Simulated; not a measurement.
# Ba: one candidate structure

Aim: relax Ba from this start, F type (C2/c, No. 15), and see where it ends.

Computed with an electronic-structure code (DFT PBE, scalar-relativistic, plane waves, PAW, unless a step's input says otherwise).

### Step 1. Starting point

Symmetry: C2/c, No. 15, monoclinic system. The conventional cell has a = 9.217 Å, b = 5.497 Å, c = 12.200 Å, α = 90.00°, β = 102.17°, γ = 90.00°. Ba (site symmetry 1) has 1 Ba at 2.49 Å as nearest neighbours.

Coordinates:

```
CELL_PARAMETERS angstrom
4.60845 -2.74831 0.00000
4.60845 2.74831 0.00000
-2.57189 0.00000 11.92566
ATOMIC_POSITIONS crystal
Ba 0.96800 0.60200 0.09970
Ba 0.39800 0.03200 0.40030
Ba 0.03200 0.39800 0.90030
Ba 0.60200 0.96800 0.59970
```

### Step 2. Quick check of gap, pressure and forces

Input file input.yaml:

```yaml
crystal:
  lattice:
    - [4.6084546647, -2.7483147818, 0.0]
    - [4.6084546647, 2.7483147818, 0.0]
    - [-2.5718863793, 0.0, 11.9256584332]
  atoms:
    - { symbol: Ba, position: [0.968, 0.602, 0.0997] }
    - { symbol: Ba, position: [0.398, 0.032, 0.4003] }
    - { symbol: Ba, position: [0.032, 0.398, 0.9003] }
    - { symbol: Ba, position: [0.602, 0.968, 0.5997] }
basis:
  ecutwfc: 420
kpoints:
  mp_grid: { grid: [4, 4, 2] }
hamiltonian:
  xc: pbe
scf:
  occupations: { method: gaussian, width: 0.1 }
  lower_state_search: "off"
output:
  forces: true
  stress: true
  eigenvalues: true
```

What it wrote (excerpt; [...] marks lines left out):

```text
[...]
SCF converged after 9 iterations
Free energy (F): -23789.589451 eV
[...]
E sigma→0 (E₀):  -23789.559298 eV
Entropy (-TS):   -0.060305 eV (-15.076 meV/atom)
Fermi energy:    4.163784 eV
[...]
--- Forces (eV/Å), atoms counted from 1 ---
  atom   1  Ba     0.46019918     2.90412095     9.07309959
  atom   2  Ba    -0.46019918     2.90412095    -9.07309959
  atom   3  Ba    -0.46019918    -2.90412095    -9.07309959
  atom   4  Ba     0.46019918    -2.90412095     9.07309959
[...]
--- Stress (GPa, compression-positive) ---
       -2.858872       0.000000       1.371077
        0.000000      -0.530379       0.000000
        1.371077       0.000000      21.413035
  P = ⅓ Tr σ = 6.0079 GPa (60.079 kbar)
--- Band table (eV; the first three rows and the last of 14) ---
  k-point 0: bands = ["-25.8892", "-25.8840", "-24.0410", "-24.0310", "-12.8201", "-12.7592", "-10.6179", "-10.6150", "-10.5997", "-10.5989", "-9.3448", "-9.3407", "-9.3189", "-9.3109", "-7.3288", "-7.1854", "2.0893", "2.5738", "3.5929", "4.0467", "4.3935", "4.6253", "4.6738", "4.7305"]
[...]
```

It took 8.8 s on 1 thread of an Arm CPU, shared host; peak memory 0.46 GiB.

Read-out: pressure 6.0 GPa, largest force 9.54 eV/Å, gap on this mesh none (metal). Stress or forces are large, so a loose relaxation on a coarse mesh comes first.

### Step 3. Coarse relaxation

Changes to input.yaml since step 2:

```diff
@@ -23 +23,6 @@
   eigenvalues: true
+relax:
+  adjacent_minimum: "off"
+  f_tol: 0.04
+  max_steps: 70
+  cell: { stress_tol: 0.4 }
```

What it wrote:

```text
Warning: RAYON_NUM_THREADS=1 ignored (pool sized by the plan → 1); use --threads N
Engine: dft, aarch64-unknown-linux-gnu
Pseudopotentials: kind: paw
Pseudopotential: Ba, paw, valence charge 10, recommended cutoff 420 eV (normal), Ba.paw
Functional definition: PBE
  parameter kappa = 0.804
  parameter beta = 0.06672455060314922
  exchange = pbe_x(kappa = kappa, mu = beta*pi^2/3)
  correlation = pbe_c(beta = beta)
Crystal: 4 atoms, lattice volume = 302.088 Å³
Basis set: ecut = 420 eV, 5903 PW (Γ), exchange–correlation on 72×72×180 points (8 copies of the dense FFT grid, shifted against one another)
Bands: 24, of which v1, the nominal top of the filled ones, is band 20 counted from 1 (19 counted from 0)
Symmetry: 4 space group operations
Space group: C2/c (ITA 15), of the structure as read, at distance tolerance 6.7e-5 Å
k-points: 14 of 32
Non-local potential: Ba, projectors of the file, l = 0: 3, l = 1: 2, l = 2: 2, l = 3: 2
PAW form: soft (Blöchl's): semilocal exchange-correlation on the pseudo side does not see the compensation charge
PAW one-centre angular grid: Ba, 194 points (default); XC on 64 Gauss nodes
Initial density: superposition of atomic densities (neutral atoms: chi_scale 0, normalization atom), corrected by the library's trained network
Initial wavefunctions: pseudopotential atomic-orbital guess
Functional: x = pbe(κ = 0.804, μ = 0.2195149727645171), c = pbe(β = 0.06672455060314922)
SCF iter   1: F=—  HF=-23789.656181 eV  |F-HF|=—  |Δ(HF+E_count)|=         —  Δρ=1.50e-2  dr2=2.15e0  ethr=1.77e-3  ⟨swp⟩=11.5  Hψ=2474  notcnv=0
preconditioner: auto → LDOS  [metal: Δε(μ)=0.015 eV  Ē_g=0.714 eV  σ=0.100 eV  W_gap=0.08  n_scr=38 (ndim 8)  ℏωp=6.0 eV  f_vac=0.036  D(μ)=15.83/eV (n_scr^D=146)  β→1.0]
SCF iter   2: F=—  HF=-23789.556683 eV  |F-HF|=—  |Δ(HF+E_count)|=   9.95e-2  Δρ=6.62e-3  dr2=2.32e-1  ethr=1.77e-3  ⟨swp⟩=3.5  Hψ=843  notcnv=0
preconditioner: auto → Kerker (q_TF=auto, 1.948 Å⁻¹)  [metal: Δε(μ)=0.038 eV  Ē_g=0.777 eV  σ=0.100 eV  W_gap=0.21  n_scr=38 (ndim 8)  ℏωp=6.0 eV  f_vac=0.000  D(μ)=11.90/eV (n_scr^D=92)  β→0.5]
SCF iter   3: F=—  HF=-23789.574981 eV  |F-HF|=—  |Δ(HF+E_count)|=   1.83e-2  Δρ=2.88e-3  dr2=6.16e-2  ethr=5.80e-4  ⟨swp⟩=3.1  Hψ=600  notcnv=0
SCF iter   4: F=—  HF=-23789.588318 eV  |F-HF|=—  |Δ(HF+E_count)|=   1.33e-2  Δρ=6.30e-4  dr2=2.58e-3  ethr=1.54e-4  ⟨swp⟩=2.0  Hψ=397  notcnv=0
SCF iter   5: F=—  HF=-23789.589278 eV  |F-HF|=—  |Δ(HF+E_count)|=   9.60e-4  Δρ=2.12e-4  dr2=3.52e-4  ethr=6.46e-6  ⟨swp⟩=3.0  Hψ=687  notcnv=0
SCF iter   6: F=—  HF=-23789.589375 eV  |F-HF|=—  |Δ(HF+E_count)|=   9.68e-5  Δρ=7.79e-5  dr2=5.02e-5  ethr=8.80e-7  ⟨swp⟩=2.0  Hψ=394  notcnv=0
SCF iter   7: F=—  HF=-23789.589449 eV  |F-HF|=—  |Δ(HF+E_count)|=   7.41e-5  Δρ=2.51e-5  dr2=3.66e-6  ethr=1.25e-7  ⟨swp⟩=2.0  Hψ=424  notcnv=0
SCF iter   8: F=—  HF=-23789.589450 eV  |F-HF|=—  |Δ(HF+E_count)|=   1.63e-6  Δρ=6.70e-6  dr2=2.73e-7  ethr=9.15e-9  ⟨swp⟩=2.0  Hψ=596  notcnv=0
SCF iter   9: F=-23789.589451 eV  HF=-23789.589451 eV  |F-HF|=1.12e-8  |Δ(HF+E_count)|=   1.98e-7  Δρ=1.96e-6  dr2=2.39e-8  ethr=2.50e-10  ⟨swp⟩=9.4  Hψ=1888  notcnv=0
SCF 1 converged in 9 iterations: F = -23789.589451 eV  dr2 = 2.39e-8
relax step   1: F+E_penalty+E_count = -23789.58945070 eV  Δ(F+E_penalty+E_count) = +0.000e0 eV  max|allowed force component| = 9.073e0 eV/Å  Δτ_max = 0.0000 Å  P = +6.008 GPa  Ω = 302.088 Å³  (9 SCF iters, dr2 threshold 1.00e-7 eV, accepted)
Crystal: 4 atoms, lattice volume = 305.808 Å³
Basis set: ecut = 420 eV, 5931 PW (Γ), exchange–correlation on 72×72×180 points (8 copies of the dense FFT grid, shifted against one another)
Initial density: handed on by an earlier stage of this run
Initial wavefunctions: those handed on with the density
SCF iter   1: F=—  HF=-23794.757649 eV  |F-HF|=—  |Δ(HF+E_count)|=         —  Δρ=1.29e-2  dr2=2.01e0  ethr=3.10e-3  ⟨swp⟩=8.9  Hψ=1976  notcnv=0
preconditioner: auto → Kerker (q_TF=auto, 1.944 Å⁻¹)  [metal: Δε(μ)=0.017 eV  Ē_g=0.948 eV  σ=0.100 eV  W_gap=0.09  n_scr=42 (ndim 8)  ℏωp=6.0 eV  f_vac=0.000  D(μ)=14.69/eV (n_scr^D=138)]
SCF iter   2: F=—  HF=-23794.389944 eV  |F-HF|=—  |Δ(HF+E_count)|=   3.68e-1  Δρ=7.76e-3  dr2=7.28e-1  ethr=3.10e-3  ⟨swp⟩=2.3  Hψ=483  notcnv=0
SCF iter   3: F=—  HF=-23794.251166 eV  |F-HF|=—  |Δ(HF+E_count)|=   1.39e-1  Δρ=1.63e-3  dr2=1.92e-2  ethr=1.82e-3  ⟨swp⟩=3.8  Hψ=736  notcnv=0
SCF iter   4: F=—  HF=-23794.249668 eV  |F-HF|=—  |Δ(HF+E_count)|=   1.50e-3  Δρ=4.65e-4  dr2=2.18e-3  ethr=4.80e-5  ⟨swp⟩=2.1  Hψ=642  notcnv=0
SCF iter   5: F=—  HF=-23794.249587 eV  |F-HF|=—  |Δ(HF+E_count)|=   8.07e-5  Δρ=1.38e-4  dr2=1.68e-4  ethr=5.44e-6  ⟨swp⟩=2.9  Hψ=623  notcnv=0
SCF iter   6: F=—  HF=-23794.249665 eV  |F-HF|=—  |Δ(HF+E_count)|=   7.80e-5  Δρ=3.21e-5  dr2=8.38e-6  ethr=4.20e-7  ⟨swp⟩=2.8  Hψ=638  notcnv=0
SCF iter   7: F=—  HF=-23794.249666 eV  |F-HF|=—  |Δ(HF+E_count)|=   1.52e-6  Δρ=1.01e-5  dr2=1.01e-6  ethr=2.09e-8  ⟨swp⟩=2.7  Hψ=609  notcnv=0
SCF iter   8: F=-23794.249666 eV  HF=-23794.249666 eV  |F-HF|=5.56e-8  |Δ(HF+E_count)|=   9.92e-8  Δρ=3.32e-6  dr2=1.23e-7  ethr=1.00e-9  ⟨swp⟩=10.4  Hψ=2109  notcnv=0
SCF 2 converged in 8 iterations: F = -23794.249666 eV  dr2 = 1.23e-7
relax step   2: F+E_penalty+E_count = -23794.24966641 eV  Δ(F+E_penalty+E_count) = -4.660e0 eV  max|allowed force component| = 2.525e0 eV/Å  Δτ_max = 0.1950 Å  P = +0.698 GPa  Ω = 305.808 Å³  energy of the carried Pulay correction = -5.272e-5 eV  (8 SCF iters, dr2 threshold 4.00e-7 eV, accepted)
Crystal: 4 atoms, lattice volume = 286.933 Å³
Basis set: ecut = 420 eV, 5603 PW (Γ), exchange–correlation on 72×72×180 points (8 copies of the dense FFT grid, shifted against one another)
iter 1 solved again at ethr=3.51e-4 eV; its pass at ethr=3.10e-3 eV (dr2=1.40e-1 eV) is discarded
SCF iter   1: F=—  HF=-23795.657532 eV  |F-HF|=—  |Δ(HF+E_count)|=         —  Δρ=4.07e-3  dr2=1.46e-1  ethr=3.51e-4  ⟨swp⟩=1.6  Hψ=2809  notcnv=0
preconditioner: auto → Kerker (q_TF=auto, 1.965 Å⁻¹)  [metal: Δε(μ)=0.050 eV  Ē_g=0.989 eV  σ=0.100 eV  W_gap=0.28  n_scr=42 (ndim 8)  ℏωp=6.2 eV  f_vac=0.000  D(μ)=11.77/eV (n_scr^D=96)]
SCF iter   2: F=—  HF=-23795.632149 eV  |F-HF|=—  |Δ(HF+E_count)|=   2.54e-2  Δρ=2.61e-3  dr2=6.34e-2  ethr=3.51e-4  ⟨swp⟩=1.0  Hψ=336  notcnv=0
SCF iter   3: F=—  HF=-23795.622904 eV  |F-HF|=—  |Δ(HF+E_count)|=   9.24e-3  Δρ=8.26e-4  dr2=5.74e-3  ethr=1.58e-4  ⟨swp⟩=2.3  Hψ=605  notcnv=0
SCF iter   4: F=—  HF=-23795.621562 eV  |F-HF|=—  |Δ(HF+E_count)|=   1.34e-3  Δρ=1.45e-4  dr2=1.55e-4  ethr=1.43e-5  ⟨swp⟩=2.0  Hψ=598  notcnv=0
SCF iter   5: F=—  HF=-23795.621639 eV  |F-HF|=—  |Δ(HF+E_count)|=   7.72e-5  Δρ=5.32e-5  dr2=2.21e-5  ethr=3.88e-7  ⟨swp⟩=2.1  Hψ=603  notcnv=0
SCF iter   6: F=—  HF=-23795.621643 eV  |F-HF|=—  |Δ(HF+E_count)|=   3.46e-6  Δρ=2.98e-5  dr2=9.07e-6  ethr=5.51e-8  ⟨swp⟩=2.1  Hψ=551  notcnv=0
SCF iter   7: F=-23795.621641 eV  HF=-23795.621641 eV  |F-HF|=1.06e-7  |Δ(HF+E_count)|=   1.90e-6  Δρ=5.02e-6  dr2=1.93e-7  ethr=1.00e-9  ⟨swp⟩=9.1  Hψ=2668  notcnv=0
SCF 3 converged in 7 iterations: F = -23795.621641 eV  dr2 = 1.93e-7
relax step   3: F+E_penalty+E_count = -23795.62164091 eV  Δ(F+E_penalty+E_count) = -1.372e0 eV  max|allowed force component| = 1.516e0 eV/Å  Δτ_max = 0.1033 Å  P = +0.165 GPa  Ω = 286.933 Å³  energy of the carried Pulay correction = +2.217e-4 eV  (7 SCF iters, dr2 threshold 4.00e-7 eV, accepted)
[... from here on, the SCF cycles and remarks between the steps are left out ...]
relax step   4: F+E_penalty+E_count = -23796.72637123 eV  Δ(F+E_penalty+E_count) = -1.105e0 eV  max|allowed force component| = 6.989e-1 eV/Å  Δτ_max = 0.1305 Å  P = +0.010 GPa  Ω = 269.331 Å³  energy of the carried Pulay correction = +4.940e-4 eV  (7 SCF iters, dr2 threshold 4.00e-7 eV, accepted)
relax step   5: F+E_penalty+E_count = -23797.49012919 eV  Δ(F+E_penalty+E_count) = -7.638e-1 eV  max|allowed force component| = 3.625e-1 eV/Å  Δτ_max = 0.1585 Å  P = +0.193 GPa  Ω = 254.844 Å³  energy of the carried Pulay correction = +7.310e-4 eV  (6 SCF iters, dr2 threshold 4.00e-7 eV, accepted)
relax step   6: F+E_penalty+E_count = -23797.91100045 eV  Δ(F+E_penalty+E_count) = -4.209e-1 eV  max|allowed force component| = 2.271e-1 eV/Å  Δτ_max = 0.1949 Å  P = +0.540 GPa  Ω = 243.383 Å³  energy of the carried Pulay correction = +9.275e-4 eV  (6 SCF iters, dr2 threshold 4.00e-7 eV, accepted)
relax step   7: F+E_penalty+E_count = -23798.06478094 eV  Δ(F+E_penalty+E_count) = -1.538e-1 eV  max|allowed force component| = 1.099e-1 eV/Å  Δτ_max = 0.1954 Å  P = +0.700 GPa  Ω = 238.941 Å³  energy of the carried Pulay correction = +1.006e-3 eV  (6 SCF iters, dr2 threshold 4.00e-7 eV, accepted)
relax step   8: F+E_penalty+E_count = -23798.13682881 eV  Δ(F+E_penalty+E_count) = -7.205e-2 eV  max|allowed force component| = 1.075e-2 eV/Å  Δτ_max = 0.2000 Å  P = +0.375 GPa  Ω = 245.801 Å³  energy of the carried Pulay correction = +8.854e-4 eV  (6 SCF iters, dr2 threshold 4.00e-7 eV, accepted)
relax step   9: F+E_penalty+E_count = -23798.16036635 eV  Δ(F+E_penalty+E_count) = -2.354e-2 eV  max|allowed force component| = 1.119e-2 eV/Å  Δτ_max = 0.1030 Å  P = +0.004 GPa  Ω = 254.429 Å³  energy of the carried Pulay correction = +7.380e-4 eV  (6 SCF iters, dr2 threshold 4.00e-7 eV, accepted)
relax step  10: F+E_penalty+E_count = -23798.16720664 eV  Δ(F+E_penalty+E_count) = -6.840e-3 eV  max|allowed force component| = 5.988e-3 eV/Å  Δτ_max = 0.1208 Å  P = -0.143 GPa  Ω = 257.984 Å³  energy of the carried Pulay correction = +6.786e-4 eV  (7 SCF iters, accepted)
Basis set: ecut = 420 eV, 5075 PW (Γ), exchange–correlation on 60×60×192 points (8 copies of the dense FFT grid, shifted against one another)
Initial wavefunctions: pseudopotential atomic-orbital guess (no wavefunctions were taken with the density)
iter 1 solved again at ethr=1.07e-7 eV; its pass at ethr=3.10e-3 eV (dr2=4.26e-5 eV) is discarded
SCF iter   1: F=—  HF=-23798.173107 eV  |F-HF|=—  |Δ(HF+E_count)|=         —  Δρ=2.23e-4  dr2=1.74e-5  ethr=1.07e-7  ⟨swp⟩=4.4  Hψ=2917  notcnv=0
preconditioner: auto → Resta (q_TF=auto, 2.000 Å⁻¹)  ε∞=24.8  [insulator: Δε(μ)=0.180 eV  Ē_g=1.339 eV  σ=0.100 eV  W_gap=0.73  n_scr=38 (ndim 8)  ℏωp=6.5 eV  f_vac=0.000  D(μ)=2.14/eV (n_scr^D=4)  ε∞_Penn≈24.8]
SCF iter   2: F=—  HF=-23798.173132 eV  |F-HF|=—  |Δ(HF+E_count)|=   2.50e-5  Δρ=1.19e-4  dr2=5.02e-6  ethr=4.36e-8  ⟨swp⟩=2.1  Hψ=579  notcnv=0
SCF iter   3: F=—  HF=-23798.173149 eV  |F-HF|=—  |Δ(HF+E_count)|=   1.79e-5  Δρ=2.66e-6  dr2=1.12e-8  ethr=1.26e-8  ⟨swp⟩=2.0  Hψ=617  notcnv=0
SCF iter   4: F=—  HF=-23798.173165 eV  |F-HF|=—  |Δ(HF+E_count)|=   1.50e-5  Δρ=4.80e-7  dr2=1.11e-9  ethr=6.40e-12  ⟨swp⟩=6.0  Hψ=1442  notcnv=0
SCF iter   5: F=-23798.173165 eV  HF=-23798.173165 eV  |F-HF|=1.09e-11  |Δ(HF+E_count)|=  6.55e-11  Δρ=1.22e-7  dr2=7.79e-11  ethr=2.77e-12  ⟨swp⟩=2.1  Hψ=1220  notcnv=0
SCF 11 converged in 5 iterations: F = -23798.173165 eV  dr2 = 7.79e-11
relax step  11: F+E_penalty+E_count = -23798.17316452 eV  Δ(F+E_penalty+E_count) = -5.958e-3 eV  max|allowed force component| = 5.986e-3 eV/Å  Δτ_max = 0.0000 Å  P = -0.107 GPa  Ω = 257.984 Å³  stress off target by 1.83e-1 GPa  SCF on the basis re-selected at this cell (its energy is not comparable with the rows above)  (5 SCF iters)
basis re-selected at this cell: Δ(F+E_penalty+E_count) = -5.958e-3 eV, ΔP = +0.037 GPa vs the last step (what re-selecting the basis moved, of the pressure what is left beyond the Pulay correction that the steps carried, after the strain that the cell walked since its last selection, with what the two solves' SCF thresholds leave and, on support functions, any second-order correction that the steps lacked; it is no measure of the basis error at this ecutwfc). The dense FFT grid was sized anew with the basis: this SCF ran on 30×30×96 points, the steps before it on 36×36×90, so part of this shift can come from that change (see relax.cell in the input reference). This SCF's stress stands 1.83e-1 GPa from its target on what of the cell is left free (relax.cell.stress_tol is 4.00e-1 GPa) and its largest allowed force component is 5.99e-3 eV/Å (relax.f_tol is 4.00e-2 eV/Å): within both
SCF converged after 5 iterations
Free energy (F): -23798.173165 eV
Harris-Foulkes:  -23798.173165 eV  (|F-HF|=1.09e-11)
Internal energy: -23798.162446 eV  (E = F + TS)
E sigma→0 (E₀):  -23798.167805 eV
Entropy (-TS):   -0.010719 eV (-2.680 meV/atom)
Fermi energy:    5.652569 eV
--- Per-component energies (eV) ---
  E_band       = -347.997645
  E_kinetic    = 664.703252
  E_local      = -1531.774999  (includes V_loc(G=0)·N_el)
  E_nonlocal   = 228.277915
  E_hartree    = 483.763016
  E_xc         = -665.597445
  E_vxc        = -533.687913  (∫ρ·V_xc dr)
  E_paw        = -20903.263085  (= ΣΔE_a)
  E_vpaw       = -143.041849  (= ΣTr[D̂ρ^β])
  E_aug_tail   = -0.000007  (compensation charges beyond the density's cutoff)
  E_ewald      = -2074.271093
  E_smearing   = -0.010719  (= −TS)
  E_closure    = 0.000000  (closes the sum)
  Σ components = -23798.173165   (vs F -23798.173165, Δ=0.00e0)
--- Forces (eV/Å), atoms counted from 1 ---
  atom   1  Ba    -0.00392375    -0.00598607     0.00065463
  atom   2  Ba     0.00392375    -0.00598607    -0.00065463
  atom   3  Ba     0.00392375     0.00598607    -0.00065463
  atom   4  Ba    -0.00392375     0.00598607     0.00065463
  max |Σ_I F_I| component: 1.08e-19 eV/Å
--- Stress (GPa, compression-positive) ---
       -0.081222       0.000000      -0.020564
        0.000000      -0.060488       0.000000
       -0.020564       0.000000      -0.178960
  P = ⅓ Tr σ = -0.1069 GPa (-1.069 kbar)
--- Band table (eV; the first three rows and the last of 14) ---
  k-point 0: bands = ["-23.2507", "-23.2307", "-23.2307", "-23.2106", "-8.6409", "-8.4340", "-8.4336", "-8.3607", "-8.2900", "-8.2899", "-8.2196", "-8.2172", "-8.2169", "-8.2166", "-8.2140", "-8.2111", "2.9301", "3.9328", "3.9329", "4.7977", "6.3037", "6.7706", "6.7716", "6.8026"]
  k-point 1: bands = ["-23.2448", "-23.2448", "-23.2165", "-23.2165", "-8.5817", "-8.5817", "-8.3402", "-8.3402", "-8.2782", "-8.2782", "-8.2387", "-8.2387", "-8.2188", "-8.2188", "-8.2148", "-8.2148", "3.2133", "3.2133", "4.6177", "4.6177", "6.4275", "6.4275", "6.6270", "6.6270"]
  k-point 2: bands = ["-23.2355", "-23.2214", "-23.2211", "-23.2070", "-8.5627", "-8.5228", "-8.5219", "-8.4510", "-8.3851", "-8.3168", "-8.3155", "-8.2669", "-8.2574", "-8.2404", "-8.2366", "-8.2303", "3.7052", "4.4830", "4.5011", "5.5149", "6.1913", "6.3651", "6.4396", "6.4478"]
  k-point 13: bands = ["-23.2077", "-23.2077", "-23.1869", "-23.1869", "-8.6165", "-8.6165", "-8.5219", "-8.5219", "-8.4982", "-8.4982", "-8.4682", "-8.4682", "-8.3802", "-8.3802", "-8.2628", "-8.2628", "5.0444", "5.0444", "5.2956", "5.2956", "5.3504", "5.3504", "6.4807", "6.4807"]
--- Relaxed structure (10 steps of the walk, 10 accepted, 1 SCFs on fresh bases) ---
  F+E_penalty+E_count = -23798.17316452 eV   max|allowed force component| = 5.986e-3 eV/Å   (the final SCF, on the basis selected at the relaxed cell)
  cell:  # Å, volume = 257.9839 Å³
    - [3.549239330738937, -2.5507916628748504, 0.3303646193509959]
    - [3.549239330738937, 2.5507916628748504, 0.33036461935099615]
    - [-1.125849131716903, 4.923829959880504e-16, 14.143154310455353]
  atoms:
    - { symbol: Ba, position: [0.7510530127047776, 0.7543628701298277, 0.12498256180777256] }
    - { symbol: Ba, position: [0.24563712987017255, 0.2489469872952225, 0.3750174381922274] }
    - { symbol: Ba, position: [0.24894698729522252, 0.2456371298701726, 0.8750174381922273] }
    - { symbol: Ba, position: [0.7543628701298273, 0.7510530127047775, 0.6249825618077723] }
```

It took 1.7 min on 1 thread of an Arm CPU, shared host; peak memory 0.48 GiB.

Step by step:

| step | energy from step 1 (eV/cell) | largest force component (eV/Å) | pressure (GPa) | volume (Å³) |
| --- | --- | --- | --- | --- |
| 1 | 0.0000 | 9.0731 | 6.01 | 302.09 |
| 2 | -4.6602 | 2.5255 | 0.70 | 305.81 |
| 3 | -6.0322 | 1.5158 | 0.17 | 286.93 |
| 4 | -7.1369 | 0.6989 | 0.01 | 269.33 |
| 5 | -7.9007 | 0.3625 | 0.19 | 254.84 |
| 6 | -8.3215 | 0.2271 | 0.54 | 243.38 |
| 7 | -8.4753 | 0.1099 | 0.70 | 238.94 |
| 8 | -8.5474 | 0.0108 | 0.38 | 245.80 |
| 9 | -8.5709 | 0.0112 | 0.00 | 254.43 |
| 10 | -8.5778 | 0.0060 | -0.14 | 257.98 |
| 11 | -8.5837 | 0.0060 | -0.11 | 257.98 |

Step 1 is the start. Step 11 repeats the geometry before it on a plane-wave basis chosen anew for that cell, so its energy need not be comparable with the rows above.

Lengths and angles in the start's conventional setting:

|  | before | after | change |
| --- | --- | --- | --- |
| a (Å) | 9.217 | 7.129 | -22.7 % |
| b (Å) | 5.497 | 5.102 | -7.2 % |
| c (Å) | 12.200 | 14.188 | +16.3 % |
| β (°) | 102.17 | 89.23 | -12.7 % |
| volume (Å³/atom) | 75.52 | 64.50 | -14.6 % |
| shortest distance (Å) | 2.493 | 4.359 | +74.9 % |
| space group (0.01 Å) | C2/c | C2/c | same |

The run keeps the 4 symmetry operations of the start, so it could not have lowered the symmetry.

(Continued in part 2 of 2.)
